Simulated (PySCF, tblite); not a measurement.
# C4H8N2S: diradical character, part 2 of 4

tblite 0.8.0 and PySCF 2.14.0. Atoms count from 0.

## 7. Diradical character: HF/def2-SVP, geometry of multiplicity 3

What the job is given:

```
{"job": {"kind": "bs", "xc": "HF", "basis": "def2-SVP", "rks": true, "grid": 1}, "charge": 0, "high_spin_multiplicity": 3}
C      1.734657    -0.386648     1.271133
N      2.441413     0.286191     0.269320
C      1.437866     0.659269    -0.728980
C      0.112428     0.427115     0.032284
S     -1.231194     0.043468    -1.098094
C     -2.609018     0.094581     0.069111
N      0.406774    -0.662786     0.977145
H      3.268322    -0.174372    -0.106961
H      1.538492     1.704569    -1.060608
H      1.480989     0.008424    -1.623254
H     -0.142105     1.327609     0.615301
H     -2.793834     1.119929     0.421814
H     -3.498979    -0.267151    -0.463359
H     -2.405209    -0.560670     0.927092
H      0.259498    -1.562028     0.498156
```

Method: HF/def2-SVP high-spin, broken-symmetry and restricted single points, gas phase.

Output:

```text
high-spin state, multiplicity 3
final grid: 121544 points
cycle   1  E = -661.9315363808  dE =  1.557e+00  |g| = 4.158e-01  |ddm| = 3.127e+00
cycle   2  E = -662.0651723263  dE = -1.336e-01  |g| = 1.967e-01  |ddm| = 8.910e-01
cycle   3  E = -662.0919076334  dE = -2.674e-02  |g| = 7.372e-02  |ddm| = 3.422e-01
cycle   4  E = -662.0999761719  dE = -8.069e-03  |g| = 2.785e-02  |ddm| = 2.273e-01
cycle   5  E = -662.1012103766  dE = -1.234e-03  |g| = 1.368e-02  |ddm| = 9.653e-02
cycle   6  E = -662.1015343569  dE = -3.240e-04  |g| = 5.525e-03  |ddm| = 5.127e-02
cycle   7  E = -662.1015852814  dE = -5.092e-05  |g| = 2.061e-03  |ddm| = 2.120e-02
cycle   8  E = -662.1015915818  dE = -6.300e-06  |g| = 7.502e-04  |ddm| = 6.535e-03
cycle   9  E = -662.1015924310  dE = -8.492e-07  |g| = 3.305e-04  |ddm| = 2.244e-03
cycle  10  E = -662.1015926011  dE = -1.700e-07  |g| = 1.659e-04  |ddm| = 1.001e-03
cycle  11  E = -662.1015926558  dE = -5.470e-08  |g| = 7.904e-05  |ddm| = 6.427e-04
cycle  12  E = -662.1015926711  dE = -1.538e-08  |g| = 3.616e-05  |ddm| = 3.708e-04
cycle  13  E = -662.1015926742  dE = -3.073e-09  |g| = 1.807e-05  |ddm| = 1.640e-04
converged SCF energy = -662.1015926742

broken-symmetry state, M_S = 0, start: spins of the second site flipped
final grid: 57056 points
cycle   1  E = -662.0877201459  dE = -2.715e-02  |g| = 6.354e-02  |ddm| = 3.639e-01
cycle   2  E = -662.0973960929  dE = -9.676e-03  |g| = 4.171e-02  |ddm| = 1.906e-01
cycle   3  E = -662.1049808243  dE = -7.585e-03  |g| = 2.613e-02  |ddm| = 2.064e-01
cycle   4  E = -662.1078435860  dE = -2.863e-03  |g| = 1.798e-02  |ddm| = 1.199e-01
cycle   5  E = -662.1100433925  dE = -2.200e-03  |g| = 9.996e-03  |ddm| = 1.576e-01
cycle   6  E = -662.1108105301  dE = -7.671e-04  |g| = 4.835e-03  |ddm| = 1.127e-01
cycle   7  E = -662.1109657446  dE = -1.552e-04  |g| = 2.115e-03  |ddm| = 5.552e-02
cycle   8  E = -662.1109878926  dE = -2.215e-05  |g| = 1.100e-03  |ddm| = 1.661e-02
cycle   9  E = -662.1109919219  dE = -4.029e-06  |g| = 6.657e-04  |ddm| = 5.036e-03
cycle  10  E = -662.1109938014  dE = -1.880e-06  |g| = 3.616e-04  |ddm| = 4.163e-03
cycle  11  E = -662.1109942954  dE = -4.940e-07  |g| = 1.491e-04  |ddm| = 2.631e-03
cycle  12  E = -662.1109943749  dE = -7.954e-08  |g| = 6.887e-05  |ddm| = 1.022e-03
cycle  13  E = -662.1109943880  dE = -1.302e-08  |g| = 3.572e-05  |ddm| = 3.678e-04
cycle  14  E = -662.1109943909  dE = -2.901e-09  |g| = 1.545e-05  |ddm| = 1.799e-04
converged SCF energy = -662.1109943909

<S^2> high spin = 2.0136, broken symmetry = 0.4528
E(HS) - E(BS) = 2063.44 cm-1
J_noodleman = -2063.44 cm-1
J_unprojected = -1031.72 cm-1
J_yamaguchi = -1322.02 cm-1

restricted closed-shell singlet
final grid: 57056 points
cycle   1  E = -662.1040425792  dE = -1.629e-02  |g| = 5.947e-02  |ddm| = 4.984e-01
cycle   2  E = -662.1053499524  dE = -1.307e-03  |g| = 2.967e-02  |ddm| = 1.098e-01
cycle   3  E = -662.1056242777  dE = -2.743e-04  |g| = 9.590e-03  |ddm| = 4.545e-02
cycle   4  E = -662.1057093727  dE = -8.510e-05  |g| = 3.066e-03  |ddm| = 3.319e-02
cycle   5  E = -662.1057168830  dE = -7.510e-06  |g| = 1.195e-03  |ddm| = 8.327e-03
cycle   6  E = -662.1057181599  dE = -1.277e-06  |g| = 5.026e-04  |ddm| = 3.486e-03
cycle   7  E = -662.1057184441  dE = -2.843e-07  |g| = 2.586e-04  |ddm| = 1.550e-03
cycle   8  E = -662.1057185712  dE = -1.271e-07  |g| = 1.498e-04  |ddm| = 1.186e-03
cycle   9  E = -662.1057186249  dE = -5.375e-08  |g| = 7.202e-05  |ddm| = 9.530e-04
cycle  10  E = -662.1057186373  dE = -1.238e-08  |g| = 2.829e-05  |ddm| = 5.451e-04
cycle  11  E = -662.1057186388  dE = -1.505e-09  |g| = 9.742e-06  |ddm| = 2.089e-04
converged SCF energy = -662.1057186388
```

Wall time 8.9 s (1 thread of Intel Xeon at 2.70GHz, shared host); peak memory 0.41 GiB.

In short:

```csv
quantity,value
J (Yamaguchi),-1322 cm⁻¹
"low less high spin, projected",-7.6 kcal/mol
closed shell less high spin (no spin gap: the broken-symmetry state lies far lower),-2.6 kcal/mol
```

## 8. Diradical character: PBE/def2-SVP, geometry of multiplicity 3

The job, as its differences from that of step 7:

```diff
@@ -1,2 +1,2 @@
-{"job": {"kind": "bs", "xc": "HF", "basis": "def2-SVP", "rks": true, "grid": 1}, "charge": 0, "high_spin_multiplicity": 3}
+{"job": {"kind": "bs", "xc": "PBE", "basis": "def2-SVP", "rks": true, "grid": 1}, "charge": 0, "high_spin_multiplicity": 3}
 C      1.734657    -0.386648     1.271133
```

With the program's defaults for keys left out, this is: PBE/def2-SVP high-spin, broken-symmetry and restricted single points, gas phase.

Output:

```text
high-spin state, multiplicity 3
final grid: 57056 points
cycle   1  E = -663.9365503988  dE = -4.703e-02  |g| = 1.274e-01  |ddm| = 8.179e-01
cycle   2  E = -663.9231659518  dE =  1.338e-02  |g| = 2.045e-01  |ddm| = 4.111e-01
cycle   3  E = -663.9447074840  dE = -2.154e-02  |g| = 2.355e-02  |ddm| = 2.630e-01
cycle   4  E = -663.9449966443  dE = -2.892e-04  |g| = 6.267e-03  |ddm| = 4.310e-02
cycle   5  E = -663.9450103630  dE = -1.372e-05  |g| = 4.368e-03  |ddm| = 1.140e-02
cycle   6  E = -663.9450197230  dE = -9.360e-06  |g| = 1.069e-03  |ddm| = 6.876e-03
cycle   7  E = -663.9450201610  dE = -4.380e-07  |g| = 5.817e-04  |ddm| = 2.392e-03
cycle   8  E = -663.9450203299  dE = -1.689e-07  |g| = 1.490e-04  |ddm| = 8.652e-04
cycle   9  E = -663.9450203402  dE = -1.039e-08  |g| = 4.662e-05  |ddm| = 2.314e-04
cycle  10  E = -663.9450203412  dE = -9.227e-10  |g| = 2.156e-05  |ddm| = 7.566e-05
converged SCF energy = -663.9450203412

broken-symmetry state, M_S = 0, start: spins of the second site flipped
final grid: 57056 points
cycle   1  E = -663.9710430373  dE = -4.361e-02  |g| = 1.336e-01  |ddm| = 1.277e+00
cycle   2  E = -663.9549568671  dE =  1.609e-02  |g| = 2.261e-01  |ddm| = 7.167e-01
cycle   3  E = -663.9796175732  dE = -2.466e-02  |g| = 6.087e-02  |ddm| = 3.961e-01
cycle   4  E = -663.9812972726  dE = -1.680e-03  |g| = 2.261e-02  |ddm| = 9.859e-02
cycle   5  E = -663.9815740501  dE = -2.768e-04  |g| = 9.832e-03  |ddm| = 4.219e-02
cycle   6  E = -663.9817241850  dE = -1.501e-04  |g| = 4.762e-03  |ddm| = 4.942e-02
cycle   7  E = -663.9818119732  dE = -8.779e-05  |g| = 2.894e-03  |ddm| = 4.706e-02
cycle   8  E = -663.9818783785  dE = -6.641e-05  |g| = 2.200e-03  |ddm| = 5.367e-02
cycle   9  E = -663.9819267777  dE = -4.840e-05  |g| = 1.065e-03  |ddm| = 6.456e-02
cycle  10  E = -663.9819390837  dE = -1.231e-05  |g| = 7.926e-04  |ddm| = 2.624e-02
cycle  11  E = -663.9819537362  dE = -1.465e-05  |g| = 5.294e-04  |ddm| = 4.723e-02
cycle  12  E = -663.9819587140  dE = -4.978e-06  |g| = 4.013e-04  |ddm| = 2.553e-02
cycle  13  E = -663.9819627902  dE = -4.076e-06  |g| = 3.183e-04  |ddm| = 3.119e-02
cycle  14  E = -663.9819645940  dE = -1.804e-06  |g| = 2.562e-04  |ddm| = 2.122e-02
cycle  15  E = -663.9819657359  dE = -1.142e-06  |g| = 2.211e-04  |ddm| = 2.007e-02
cycle  16  E = -663.9819664198  dE = -6.839e-07  |g| = 1.450e-04  |ddm| = 2.002e-02
cycle  17  E = -663.9819666754  dE = -2.556e-07  |g| = 1.663e-04  |ddm| = 2.406e-02
cycle  18  E = -663.9819665796  dE =  9.576e-08  |g| = 7.294e-05  |ddm| = 1.417e-02
cycle  19  E = -663.9819664185  dE =  1.611e-07  |g| = 1.383e-04  |ddm| = 8.161e-03
cycle  20  E = -663.9819666909  dE = -2.724e-07  |g| = 4.647e-05  |ddm| = 2.166e-02
cycle  21  E = -663.9819666915  dE = -5.780e-10  |g| = 4.443e-05  |ddm| = 4.547e-04
converged SCF energy = -663.9819666915

<S^2> high spin = 2.0044, broken symmetry = 0.0000
E(HS) - E(BS) = 8108.79 cm-1
J_noodleman = -8108.79 cm-1
J_unprojected = -4054.39 cm-1
J_yamaguchi = -4045.59 cm-1

restricted closed-shell singlet
final grid: 57056 points
cycle   1  E = -663.9441306261  dE =  2.023e-02  |g| = 3.205e-01  |ddm| = 1.625e+00
cycle   2  E = -663.8107044617  dE =  1.334e-01  |g| = 8.192e-01  |ddm| = 1.848e+00
cycle   3  E = -663.9709677963  dE = -1.603e-01  |g| = 1.706e-01  |ddm| = 8.671e-01
cycle   4  E = -663.9810095017  dE = -1.004e-02  |g| = 6.342e-02  |ddm| = 4.289e-01
cycle   5  E = -663.9817184303  dE = -7.089e-04  |g| = 3.238e-02  |ddm| = 1.064e-01
cycle   6  E = -663.9819474314  dE = -2.290e-04  |g| = 7.681e-03  |ddm| = 5.052e-02
cycle   7  E = -663.9819658049  dE = -1.837e-05  |g| = 1.652e-03  |ddm| = 1.608e-02
cycle   8  E = -663.9819665828  dE = -7.780e-07  |g| = 6.272e-04  |ddm| = 4.426e-03
cycle   9  E = -663.9819666823  dE = -9.950e-08  |g| = 1.931e-04  |ddm| = 1.118e-03
cycle  10  E = -663.9819666922  dE = -9.897e-09  |g| = 6.036e-05  |ddm| = 5.185e-04
converged SCF energy = -663.9819666922
```

It took 59 s on 1 thread of Intel Xeon at 2.70GHz, shared host; peak memory 0.5 GiB.

The broken-symmetry state collapsed to a closed shell, so its J has no meaning.

Key values:

```csv
quantity,value
closed shell less high spin,-23.2 kcal/mol
```

## 9. Diradical character: M06/def2-SVP, geometry of multiplicity 3

The job, as its differences from that of step 8:

```diff
@@ -1,2 +1,2 @@
-{"job": {"kind": "bs", "xc": "PBE", "basis": "def2-SVP", "rks": true, "grid": 1}, "charge": 0, "high_spin_multiplicity": 3}
+{"job": {"kind": "bs", "xc": "M06", "basis": "def2-SVP", "rks": true, "grid": 2}, "charge": 0, "high_spin_multiplicity": 3}
 C      1.734657    -0.386648     1.271133
```

With the program's defaults for keys left out, this is: M06/def2-SVP high-spin, broken-symmetry and restricted single points, gas phase.

Output:

```text
high-spin state, multiplicity 3
final grid: 121544 points
cycle   1  E = -664.2403986902  dE = -4.248e-02  |g| = 8.283e-02  |ddm| = 6.272e-01
cycle   2  E = -664.2406983637  dE = -2.997e-04  |g| = 8.184e-02  |ddm| = 2.134e-01
cycle   3  E = -664.2441765900  dE = -3.478e-03  |g| = 1.538e-02  |ddm| = 1.110e-01
cycle   4  E = -664.2442897174  dE = -1.131e-04  |g| = 7.153e-03  |ddm| = 2.921e-02
cycle   5  E = -664.2443181371  dE = -2.842e-05  |g| = 2.023e-03  |ddm| = 1.249e-02
cycle   6  E = -664.2443206267  dE = -2.490e-06  |g| = 1.057e-03  |ddm| = 3.805e-03
cycle   7  E = -664.2443213548  dE = -7.281e-07  |g| = 2.889e-04  |ddm| = 1.954e-03
cycle   8  E = -664.2443214128  dE = -5.801e-08  |g| = 1.330e-04  |ddm| = 6.281e-04
cycle   9  E = -664.2443214219  dE = -9.097e-09  |g| = 4.837e-05  |ddm| = 1.778e-04
converged SCF energy = -664.2443214219

broken-symmetry state, M_S = 0, start: spins of the second site flipped
final grid: 121544 points
cycle   1  E = -664.2569698888  dE = -3.728e-02  |g| = 7.026e-02  |ddm| = 6.587e-01
cycle   2  E = -664.2680801895  dE = -1.111e-02  |g| = 5.044e-02  |ddm| = 3.509e-01
cycle   3  E = -664.2723960154  dE = -4.316e-03  |g| = 4.631e-02  |ddm| = 1.660e-01
cycle   4  E = -664.2768399862  dE = -4.444e-03  |g| = 2.157e-02  |ddm| = 1.941e-01
cycle   5  E = -664.2794427151  dE = -2.603e-03  |g| = 1.568e-02  |ddm| = 2.052e-01
cycle   6  E = -664.2803351907  dE = -8.925e-04  |g| = 9.488e-03  |ddm| = 1.015e-01
cycle   7  E = -664.2808257074  dE = -4.905e-04  |g| = 5.623e-03  |ddm| = 7.580e-02
cycle   8  E = -664.2812601223  dE = -4.344e-04  |g| = 4.224e-03  |ddm| = 1.076e-01
cycle   9  E = -664.2814355999  dE = -1.755e-04  |g| = 2.427e-03  |ddm| = 7.005e-02
cycle  10  E = -664.2815169416  dE = -8.134e-05  |g| = 1.319e-03  |ddm| = 6.696e-02
cycle  11  E = -664.2815257611  dE = -8.820e-06  |g| = 6.172e-04  |ddm| = 1.807e-02
cycle  12  E = -664.2815280236  dE = -2.262e-06  |g| = 5.532e-04  |ddm| = 9.773e-03
cycle  13  E = -664.2815287803  dE = -7.567e-07  |g| = 1.816e-04  |ddm| = 7.855e-03
cycle  14  E = -664.2815288076  dE = -2.733e-08  |g| = 5.079e-05  |ddm| = 6.272e-04
cycle  15  E = -664.2815288106  dE = -2.975e-09  |g| = 3.935e-05  |ddm| = 2.269e-04
converged SCF energy = -664.2815288106

<S^2> high spin = 2.0068, broken symmetry = 0.0000
E(HS) - E(BS) = 8166.08 cm-1
J_noodleman = -8166.08 cm-1
J_unprojected = -4083.04 cm-1
J_yamaguchi = -4069.11 cm-1

restricted closed-shell singlet
final grid: 121544 points
cycle   1  E = -664.2750994451  dE = -1.078e-02  |g| = 1.587e-01  |ddm| = 9.907e-01
cycle   2  E = -664.2677315473  dE =  7.368e-03  |g| = 2.430e-01  |ddm| = 4.737e-01
cycle   3  E = -664.2813099969  dE = -1.358e-02  |g| = 3.010e-02  |ddm| = 2.642e-01
cycle   4  E = -664.2815038354  dE = -1.938e-04  |g| = 1.031e-02  |ddm| = 4.706e-02
cycle   5  E = -664.2815270329  dE = -2.320e-05  |g| = 2.564e-03  |ddm| = 1.216e-02
cycle   6  E = -664.2815286642  dE = -1.631e-06  |g| = 5.493e-04  |ddm| = 4.631e-03
cycle   7  E = -664.2815287864  dE = -1.221e-07  |g| = 2.509e-04  |ddm| = 1.931e-03
cycle   8  E = -664.2815288085  dE = -2.213e-08  |g| = 1.032e-04  |ddm| = 5.873e-04
cycle   9  E = -664.2815288125  dE = -4.011e-09  |g| = 3.465e-05  |ddm| = 3.182e-04
converged SCF energy = -664.2815288125
```

Wall time 95 s (1 thread of Intel Xeon at 2.70GHz, shared host); peak memory 0.61 GiB.

The broken-symmetry state collapsed to a closed shell, so its J has no meaning.

In short:

```csv
quantity,value
closed shell less high spin,-23.3 kcal/mol
```

## 10. Diradical character: CASSCF and SC-NEVPT2/def2-SVP (2,2) in dimethylsulfoxide, geometry of multiplicity 3

The job, as its differences from that of step 9:

```diff
@@ -1,2 +1,2 @@
-{"job": {"kind": "bs", "xc": "M06", "basis": "def2-SVP", "rks": true, "grid": 2}, "charge": 0, "high_spin_multiplicity": 3}
+{"job": {"kind": "cas", "basis": "def2-SVP", "active": "magnetic", "conv": 0.001, "orbitals": "low", "solvent": "dimethylsulfoxide"}, "charge": 0, "high_spin_multiplicity": 3}
 C      1.734657    -0.386648     1.271133
```

Level: CASSCF and SC-NEVPT2/def2-SVP spin states, IEF-PCM dimethylsulfoxide.

Output:

```text
start orbitals: natural orbitals of the high-spin HF determinant (converged)
active space: 2 electrons in 2 orbitals, 30 closed; orbitals optimised for multiplicities 1
macro   0  E = -662.1133085356  dE =  0.000e+00  |g| = 4.207e-01
macro   1  E = -662.1320905408  dE = -1.878e-02  |g| = 1.084e-01
macro   2  E = -662.1350283260  dE = -2.938e-03  |g| = 7.152e-02
macro   3  E = -662.1356841087  dE = -6.558e-04  |g| = 2.834e-02
macro   4  E = -662.1358136279  dE = -1.295e-04  |g| = 1.079e-02
macro   5  E = -662.1358359079  dE = -2.228e-05  |g| = 6.655e-03
macro   6  E = -662.1358439525  dE = -8.045e-06  |g| = 3.776e-03
macro   7  E = -662.1358463132  dE = -2.361e-06  |g| = 1.994e-03
macro   8  E = -662.1358472491  dE = -9.359e-07  |g| = 1.005e-03
macro   9  E = -662.1358474892  dE = -2.401e-07  |g| = 5.118e-04
CASSCF converged, mean energy = -662.1358474892
2S+1 = 3  root 0  E(CAS) = -661.98018669  E(NEVPT2) = -663.02059751  occupations 1.000 1.000
2S+1 = 1  root 0  E(CAS) = -662.13584749  E(NEVPT2) = -663.10570448  occupations 1.945 0.055
2S+1 = 1  root 1  E(CAS) = -661.78161596  E(NEVPT2) = -662.95618378  occupations 1.070 0.930
2S+1 = 1  root 2  E(CAS) = -661.52637588  E(NEVPT2) = -662.76834539  occupations 1.946 0.054
D(spin-spin) = -1.0170 cm-1, E/D = 0.130
D(spin-orbit) = -0.0028 cm-1, D(total) = -1.0156 cm-1, E/D = 0.129
```

Run time: 14 s. Hardware: 1 thread of Intel Xeon at 2.70GHz, shared host; peak memory 0.61 GiB.

The solvent's field is frozen at that of the high-spin determinant; only differences between these total energies have meaning.

J and the spin gap of this run are not to be taken as properties: the orbitals were optimised for multiplicity 1 alone, so the other state lies too high.

## 11. Diradical character: PBE/def2-SVP, grid 1, geometry of multiplicity 3

The job, as its differences from that of step 10:

```diff
@@ -1,2 +1,2 @@
-{"job": {"kind": "cas", "basis": "def2-SVP", "active": "magnetic", "conv": 0.001, "orbitals": "low", "solvent": "dimethylsulfoxide"}, "charge": 0, "high_spin_multiplicity": 3}
+{"job": {"kind": "bs", "xc": "PBE", "basis": "def2-SVP", "rks": true, "grid": 1}, "charge": 0, "high_spin_multiplicity": 3}
 C      1.734657    -0.386648     1.271133
```

Level: PBE/def2-SVP high-spin, broken-symmetry and restricted single points, gas phase.

Output:

```text
high-spin state, multiplicity 3
final grid: 57056 points
cycle   1  E = -663.8939169479  dE =  7.516e-01  |g| = 2.916e-01  |ddm| = 3.103e+00
cycle   2  E = -663.8467882649  dE =  4.713e-02  |g| = 4.376e-01  |ddm| = 9.917e-01
cycle   3  E = -663.9423599203  dE = -9.557e-02  |g| = 7.011e-02  |ddm| = 6.999e-01
cycle   4  E = -663.9447136667  dE = -2.354e-03  |g| = 2.187e-02  |ddm| = 1.340e-01
cycle   5  E = -663.9449539234  dE = -2.403e-04  |g| = 1.085e-02  |ddm| = 5.137e-02
cycle   6  E = -663.9450099740  dE = -5.605e-05  |g| = 4.311e-03  |ddm| = 1.732e-02
cycle   7  E = -663.9450187691  dE = -8.795e-06  |g| = 1.758e-03  |ddm| = 7.695e-03
cycle   8  E = -663.9450200244  dE = -1.255e-06  |g| = 7.951e-04  |ddm| = 2.807e-03
cycle   9  E = -663.9450203270  dE = -3.027e-07  |g| = 1.620e-04  |ddm| = 1.041e-03
cycle  10  E = -663.9450203374  dE = -1.036e-08  |g| = 8.535e-05  |ddm| = 3.097e-04
cycle  11  E = -663.9450203407  dE = -3.305e-09  |g| = 3.541e-05  |ddm| = 1.483e-04
converged SCF energy = -663.9450203407

broken-symmetry state, M_S = 0, start: spins of the second site flipped
final grid: 57056 points
cycle   1  E = -663.9710461563  dE = -4.361e-02  |g| = 1.335e-01  |ddm| = 1.277e+00
cycle   2  E = -663.9549813803  dE =  1.606e-02  |g| = 2.260e-01  |ddm| = 7.165e-01
cycle   3  E = -663.9796166324  dE = -2.464e-02  |g| = 6.089e-02  |ddm| = 3.960e-01
cycle   4  E = -663.9812975406  dE = -1.681e-03  |g| = 2.261e-02  |ddm| = 9.858e-02
cycle   5  E = -663.9815741533  dE = -2.766e-04  |g| = 9.835e-03  |ddm| = 4.219e-02
cycle   6  E = -663.9817242332  dE = -1.501e-04  |g| = 4.761e-03  |ddm| = 4.940e-02
cycle   7  E = -663.9818119929  dE = -8.776e-05  |g| = 2.893e-03  |ddm| = 4.705e-02
cycle   8  E = -663.9818783679  dE = -6.637e-05  |g| = 2.202e-03  |ddm| = 5.365e-02
cycle   9  E = -663.9819267671  dE = -4.840e-05  |g| = 1.064e-03  |ddm| = 6.454e-02
cycle  10  E = -663.9819391306  dE = -1.236e-05  |g| = 7.912e-04  |ddm| = 2.638e-02
cycle  11  E = -663.9819537422  dE = -1.461e-05  |g| = 5.287e-04  |ddm| = 4.714e-02
cycle  12  E = -663.9819587179  dE = -4.976e-06  |g| = 4.010e-04  |ddm| = 2.552e-02
cycle  13  E = -663.9819627931  dE = -4.075e-06  |g| = 3.183e-04  |ddm| = 3.120e-02
cycle  14  E = -663.9819645945  dE = -1.801e-06  |g| = 2.560e-04  |ddm| = 2.120e-02
cycle  15  E = -663.9819657356  dE = -1.141e-06  |g| = 2.207e-04  |ddm| = 2.005e-02
cycle  16  E = -663.9819664180  dE = -6.824e-07  |g| = 1.448e-04  |ddm| = 1.995e-02
cycle  17  E = -663.9819666755  dE = -2.575e-07  |g| = 1.663e-04  |ddm| = 2.397e-02
cycle  18  E = -663.9819665817  dE =  9.383e-08  |g| = 7.274e-05  |ddm| = 1.420e-02
cycle  19  E = -663.9819664211  dE =  1.606e-07  |g| = 1.366e-04  |ddm| = 8.198e-03
cycle  20  E = -663.9819666909  dE = -2.698e-07  |g| = 4.622e-05  |ddm| = 2.155e-02
cycle  21  E = -663.9819666915  dE = -5.932e-10  |g| = 4.418e-05  |ddm| = 4.654e-04
converged SCF energy = -663.9819666915

<S^2> high spin = 2.0044, broken symmetry = 0.0000
E(HS) - E(BS) = 8108.79 cm-1
J_noodleman = -8108.79 cm-1
J_unprojected = -4054.39 cm-1
J_yamaguchi = -4045.59 cm-1

restricted closed-shell singlet
final grid: 57056 points
cycle   1  E = -663.9441188428  dE =  2.024e-02  |g| = 3.206e-01  |ddm| = 1.625e+00
cycle   2  E = -663.8105959462  dE =  1.335e-01  |g| = 8.194e-01  |ddm| = 1.848e+00
cycle   3  E = -663.9709632005  dE = -1.604e-01  |g| = 1.706e-01  |ddm| = 8.673e-01
cycle   4  E = -663.9810093650  dE = -1.005e-02  |g| = 6.343e-02  |ddm| = 4.290e-01
cycle   5  E = -663.9817183152  dE = -7.090e-04  |g| = 3.239e-02  |ddm| = 1.064e-01
cycle   6  E = -663.9819474270  dE = -2.291e-04  |g| = 7.682e-03  |ddm| = 5.053e-02
cycle   7  E = -663.9819658045  dE = -1.838e-05  |g| = 1.652e-03  |ddm| = 1.608e-02
cycle   8  E = -663.9819665828  dE = -7.783e-07  |g| = 6.271e-04  |ddm| = 4.427e-03
cycle   9  E = -663.9819666823  dE = -9.947e-08  |g| = 1.931e-04  |ddm| = 1.119e-03
cycle  10  E = -663.9819666922  dE = -9.895e-09  |g| = 6.034e-05  |ddm| = 5.185e-04
converged SCF energy = -663.9819666922
```

Wall time 54 s (1 thread of Intel Xeon at 2.70GHz, shared host); peak memory 0.61 GiB.

The broken-symmetry state collapsed to a closed shell, so its J has no meaning.

Key values:

```csv
quantity,value
closed shell less high spin,-23.2 kcal/mol
```

(Continued in part 3 of 4.)
